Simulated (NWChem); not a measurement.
# C$_{3}$H$_{5}$Br; SMILES C(=C/Br)/C

```xyz
9

C     -0.8760     2.1946     0.0000
C      0.5484     1.7319     0.0000
C      1.0183     0.4864     0.0000
Br    -0.0692    -1.0931     0.0000
H     -1.5769     1.3567     0.0000
H     -1.0786     2.8170    -0.8813
H     -1.0786     2.8170     0.8813
H      1.3123     2.5113     0.0000
H      2.0729     0.2416     0.0000
```
Atoms are numbered in this order, from 1.

Results from NWChem. Pople sets run with spherical d functions. All runs use the structure optimised with B3LYP/6-31G* (spherical d). Level: PBE0/6-31G* with COSMO at NWChem's default radii, gas-phase geometry; rows give the dielectric constant.

| dielectric constant | electrostatic solvation energy (kcal/mol) | dipole in solution (D) |
|---|---|---|
| 4.8 | -2.2 | 2.46 |
| 20.7 | -2.7 | 2.59 |
| 25.0 | -2.7 | 2.60 |
| 46.7 | -2.8 | 2.62 |
| 78.4 | -2.8 | 2.63 |
